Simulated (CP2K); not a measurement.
**GaSiNH8 (SMILES [SiH3][NH2+][GaH3-]) at GFN1-xTB**

Aim: the vertical electron affinity of GaSiNH8 at GFN1-xTB, from 2 runs. 

Program for the calculation: CP2K 2026.2.

6 further runs of the same task are left out: 2 that didn't finish, 4 set aside as unsound or not needed.

## 1. The molecule

GaSiNH8 has 11 atoms, charge 0, and is taken as a singlet. As SMILES, `[SiH3][NH2+][GaH3-]`. Geometry: relaxed at PBE0-D4/def2-TZVP.

Bond lengths: Si1–N2 1.778 Å, N2–Ga3 2.180 Å, Si1–H4 1.486 Å, Si1–H5 1.478 Å, Si1–H6 1.478 Å, N2–H7 1.015 Å, N2–H8 1.015 Å, Ga3–H9 1.581 Å, Ga3–H10 1.581 Å, Ga3–H11 1.581 Å. Some angles: Si1–N2–Ga3 113.0°, Si1–N2–H7 113.3°, Si1–N2–H8 113.3°, Ga3–N2–H7 104.7°, Ga3–N2–H8 104.7°, N2–Si1–H4 110.4°, N2–Si1–H5 106.8°, N2–Si1–H6 106.8°, N2–Ga3–H9 98.2°, N2–Ga3–H10 98.2°.

## 2. Energy and forces at GFN1-xTB

job.py

```python
import numpy as np
from ase import Atoms
from ase.calculators.cp2k import CP2K

atoms = Atoms(['Si', 'N', 'Ga', 'H', 'H', 'H', 'H', 'H', 'H', 'H', 'H'],
              positions=[(-1.050300, 1.017600, -0.572700),
                         (-0.514700, -0.599800, -0.064300),
                         (1.539000, -0.626600, 0.665300),
                         (-2.455700, 0.971300, -1.054300),
                         (-0.151500, 1.440400, -1.666600),
                         (-0.947800, 1.893200, 0.613100),
                         (-1.063300, -0.983800, 0.698400),
                         (-0.529900, -1.282800, -0.815000),
                         (1.363100, 0.381600, 1.869800),
                         (2.249800, -0.097500, -0.643700),
                         (1.626700, -2.170800, 0.990600)])
atoms.set_cell([16.7, 16.1, 15.5])
atoms.center()
template = """
&FORCE_EVAL
  METHOD QS
  &DFT
    &QS
      METHOD XTB
      EPS_DEFAULT 1.0E-10
      &XTB
        GFN_TYPE TBLITE
        &TBLITE
          METHOD GFN1
        &END TBLITE
        CHECK_ATOMIC_CHARGES F
      &END XTB
    &END QS
    # cluster boundary conditions
    &POISSON
      PERIODIC NONE
      POISSON_SOLVER ANALYTIC
    &END POISSON
    # self-consistent field
    &SCF
      SCF_GUESS ATOMIC
      EPS_SCF 1.0E-07
      MAX_SCF 150
      ADDED_MOS 4
      &DIAGONALIZATION
        ALGORITHM STANDARD
      &END DIAGONALIZATION
      &MIXING
        METHOD DIRECT_P_MIXING
        ALPHA 0.4
      &END MIXING
      &SMEAR ON
        METHOD FERMI_DIRAC
        ELECTRONIC_TEMPERATURE [K] 300
      &END SMEAR
    &END SCF
    &PRINT
      &MOMENTS
        PERIODIC F
        REFERENCE COM
        MAX_MOMENT 1
      &END MOMENTS
      &MO ON
        ENERGIES T
        OCCUPATION_NUMBERS T
        NDIGITS 6
        &EACH
          QS_SCF 0
        &END EACH
        ADD_LAST NUMERIC
      &END MO
      &HIRSHFELD OFF
      &END HIRSHFELD
    &END PRINT
  &END DFT
  # structure
  &SUBSYS
  &END SUBSYS
&END FORCE_EVAL
"""
cp2k = CP2K(command="cp2k.psmp -s", label="run", inp=template, basis_set=None, basis_set_file=None, potential_file=None, pseudo_potential=None, xc=None, cutoff=None, max_scf=None, charge=None, uks=False,
            force_eval_method=None, print_level="LOW", poisson_solver=None, stress_tensor=False)
atoms.calc = cp2k
e = atoms.get_potential_energy()
f = atoms.get_forces()
print(f"energy = {e:.6f} eV")
print("forces (eV/angstrom):")
for s, v in zip(atoms.get_chemical_symbols(), f):
    print(f"{s:2s} {v[0]:10.5f} {v[1]:10.5f} {v[2]:10.5f}")
```

The run is started by

```console
$ OMP_NUM_THREADS=1 python job.py
```

Log:

```text
energy = -292.469515 eV
forces (eV/angstrom):
Si   -0.10839    0.30994   -0.09913
N    -0.66548    0.38777   -0.31351
Ga    0.42178   -0.00009    0.14824
H     0.50473    0.00816    0.17445
H    -0.31293   -0.12805    0.35165
H    -0.04992   -0.27660   -0.39845
H     0.09869   -0.14258   -0.04742
H     0.03182   -0.10316    0.14430
H     0.12711   -0.25472   -0.23816
H    -0.07438   -0.14563    0.33443
H     0.02698    0.34496   -0.05642
```

run.out:

```text
CP2K| version string:                                       CP2K version 2026.2
 CP2K| Input file name                                                   run.inp

 GLOBAL| Basis set file name                                           BASIS_SET
 GLOBAL| Potential file name                                           POTENTIAL
 GLOBAL| Coordinate file name                                      __STD_INPUT__
 GLOBAL| Method name                                                        CP2K
 GLOBAL| Project name                                                        run
 GLOBAL| Run type                                                   ENERGY_FORCE
 GLOBAL| FFT library                                                       FFTW3
 GLOBAL| Diagonalization library                                       ScaLAPACK
 GLOBAL| Global print level                                                  LOW
 GLOBAL| Total number of message passing processes                             1
 GLOBAL| Number of threads for this process                                    1
 GLOBAL| CPU model name                                                  UNKNOWN

 GENERATE|  Preliminary Number of Bonds generated:                             0
 GENERATE|  Achieved consistency in connectivity generation.

[... 3 lines left out ...]
 *** WARNING in qs_kind_types.F:2330 :: Information provided in the input ***
[... 5 lines left out ...]
 *** WARNING in qs_kind_types.F:2330 :: Information provided in the input ***
[... 76 lines left out ...]
  *** SCF run converged in    14 steps ***
[... 2 lines left out ...]
  Repulsive potential energy:                                   0.08424379665770
[... 1 line left out ...]
  Self-consistent dispersion energy:                            0.00000000000000
[... 2 lines left out ...]
  Electronic entropic energy:                                  -0.00000000000000
[... 2 lines left out ...]
  Total energy:                                               -10.74805736031858
[... 2 lines left out ...]
 TB_DIPOLE| Dipole type                                             non-periodic
[... 1 line left out ...]
 TB_DIPOLE| Moment [a.u.]          -1.24878895      -0.03696707      -0.43317665
[... 1 line left out ...]
 TB_DIPOLE| Derivative [a.u.]       0.00000000       0.00000000       0.00000000
[... 39 lines left out ...]
 -------------------------------------------------------------------------------
```

Wall time 1.3 s (1 thread of Arm Neoverse N1, shared host); peak memory 0.14 GiB.

## 3. The doublet anion

job.py

```python
import numpy as np
from ase import Atoms
from ase.calculators.cp2k import CP2K

atoms = Atoms(['Si', 'N', 'Ga', 'H', 'H', 'H', 'H', 'H', 'H', 'H', 'H'],
              positions=[(-1.050300, 1.017600, -0.572700),
                         (-0.514700, -0.599800, -0.064300),
                         (1.539000, -0.626600, 0.665300),
                         (-2.455700, 0.971300, -1.054300),
                         (-0.151500, 1.440400, -1.666600),
                         (-0.947800, 1.893200, 0.613100),
                         (-1.063300, -0.983800, 0.698400),
                         (-0.529900, -1.282800, -0.815000),
                         (1.363100, 0.381600, 1.869800),
                         (2.249800, -0.097500, -0.643700),
                         (1.626700, -2.170800, 0.990600)])
atoms.set_cell([16.7, 16.1, 15.5])
atoms.center()
cp2k_input = """
&FORCE_EVAL
    METHOD QS
    &DFT
        CHARGE -1
        MULTIPLICITY 2
        UNRESTRICTED_KOHN_SHAM T
        ! Quickstep
        &QS
            METHOD XTB
            EPS_DEFAULT 1.0E-10
            &XTB
                GFN_TYPE TBLITE
                &TBLITE
                    METHOD GFN1
                &END TBLITE
                CHECK_ATOMIC_CHARGES F
            &END XTB
        &END QS
        &POISSON
            PERIODIC NONE
            POISSON_SOLVER ANALYTIC
        &END POISSON
        ! SCF settings
        &SCF
            SCF_GUESS ATOMIC
            EPS_SCF 1.0E-07
            MAX_SCF 150
            ADDED_MOS 2
            &DIAGONALIZATION
                ALGORITHM STANDARD
            &END DIAGONALIZATION
            &MIXING
                METHOD DIRECT_P_MIXING
                ALPHA 0.4
            &END MIXING
            &SMEAR ON
                METHOD FERMI_DIRAC
                ELECTRONIC_TEMPERATURE [K] 300
            &END SMEAR
        &END SCF
        ! extra output
        &PRINT
            &MOMENTS
                PERIODIC F
                REFERENCE COM
                MAX_MOMENT 1
            &END MOMENTS
            &MO ON
                ENERGIES T
                OCCUPATION_NUMBERS T
                NDIGITS 6
                &EACH
                    QS_SCF 0
                &END EACH
                ADD_LAST NUMERIC
            &END MO
            &HIRSHFELD OFF
            &END HIRSHFELD
        &END PRINT
    &END DFT
    ! atoms, cell and kinds
    &SUBSYS
    &END SUBSYS
&END FORCE_EVAL
"""
cp2k = CP2K(command="cp2k.psmp -s", label="mol", inp=cp2k_input, basis_set=None, basis_set_file=None, potential_file=None, pseudo_potential=None, xc=None, cutoff=None, max_scf=None, charge=None, uks=False,
            force_eval_method=None, print_level="LOW", poisson_solver=None, stress_tensor=False)
atoms.calc = cp2k
e = atoms.get_potential_energy()
f = atoms.get_forces()
print(f"energy = {e:.6f} eV")
print("forces (eV/angstrom):")
for s, v in zip(atoms.get_chemical_symbols(), f):
    print(f"{s:2s} {v[0]:10.5f} {v[1]:10.5f} {v[2]:10.5f}")
```

The run is started by

```console
$ OMP_NUM_THREADS=1 python job.py
```

Log:

```text
energy = -295.779622 eV
forces (eV/angstrom):
Si   -1.83336    2.72496   -1.18192
N     1.18574   -1.51001    0.71325
Ga   -0.33656    0.10801   -0.14166
H     0.68206    0.29911    0.17851
H    -0.22654   -0.51905    0.33245
H    -0.04031   -0.62393   -0.19863
H    -0.12454   -0.10219   -0.02120
H    -0.12293   -0.10194   -0.02438
H     0.35901   -0.27342   -0.11402
H     0.18115   -0.17751    0.39304
H     0.27626    0.17598    0.06456
```

mol.out:

```text
CP2K| version string:                                       CP2K version 2026.2
 CP2K| Input file name                                                   mol.inp

 GLOBAL| Basis set file name                                           BASIS_SET
 GLOBAL| Potential file name                                           POTENTIAL
 GLOBAL| Coordinate file name                                      __STD_INPUT__
 GLOBAL| Method name                                                        CP2K
 GLOBAL| Project name                                                        mol
 GLOBAL| Run type                                                   ENERGY_FORCE
 GLOBAL| FFT library                                                       FFTW3
 GLOBAL| Diagonalization library                                       ScaLAPACK
 GLOBAL| Global print level                                                  LOW
 GLOBAL| Total number of message passing processes                             1
 GLOBAL| Number of threads for this process                                    1
 GLOBAL| CPU model name                                                  UNKNOWN

 GENERATE|  Preliminary Number of Bonds generated:                             0
 GENERATE|  Achieved consistency in connectivity generation.

[... 3 lines left out ...]
 *** WARNING in qs_kind_types.F:2330 :: Information provided in the input ***
[... 5 lines left out ...]
 *** WARNING in qs_kind_types.F:2330 :: Information provided in the input ***
[... 86 lines left out ...]
  *** SCF run converged in    16 steps ***
[... 2 lines left out ...]
  Repulsive potential energy:                                   0.08424379665770
[... 1 line left out ...]
  Self-consistent dispersion energy:                            0.00000000000000
[... 2 lines left out ...]
  Electronic entropic energy:                                  -0.00000241372115
[... 2 lines left out ...]
  Total energy:                                               -10.86970157564074
[... 2 lines left out ...]
 TB_DIPOLE| Dipole type                                             non-periodic
[... 1 line left out ...]
 TB_DIPOLE| Moment [a.u.]           0.65603583      -0.93547218       0.41614332
[... 1 line left out ...]
 TB_DIPOLE| Derivative [a.u.]       0.00000000       0.00000000       0.00000000
[... 49 lines left out ...]
 -------------------------------------------------------------------------------
```

Wall time 1.3 s (1 thread of Arm Neoverse N1, shared host); peak memory 0.14 GiB.

## 4. What came out

At GFN1-xTB:

| quantity | value |
| --- | --- |
| singlet GaSiNH8: total energy | -10.74806 Eh |
| singlet GaSiNH8: dipole moment (from atomic charges alone) | 3.36 D |
| singlet GaSiNH8: HOMO energy | -11.59 eV |
| singlet GaSiNH8: LUMO energy | -6.04 eV |
| singlet GaSiNH8: HOMO–LUMO gap | 5.55 eV |
| doublet anion: total energy | -10.86970 Eh |
| doublet anion: HOMO energy (highest over α and β) | -0.83 eV |
| doublet anion: LUMO energy (lowest over α and β) | -0.37 eV |
| vertical electron affinity (to the doublet anion) | 3.310 eV |

**Reading.** At fixed nuclei the extra electron is bound by 3.31 eV (319 kJ/mol). A minimal valence basis can't be trusted even for the sign of an electron affinity. xTB total energies overstate such differences by several eV unless an empirical shift is taken off; none is applied here. The dipole (singlet GaSiNH8) comes from point charges on the atoms alone, without atomic dipoles, so it is partial.
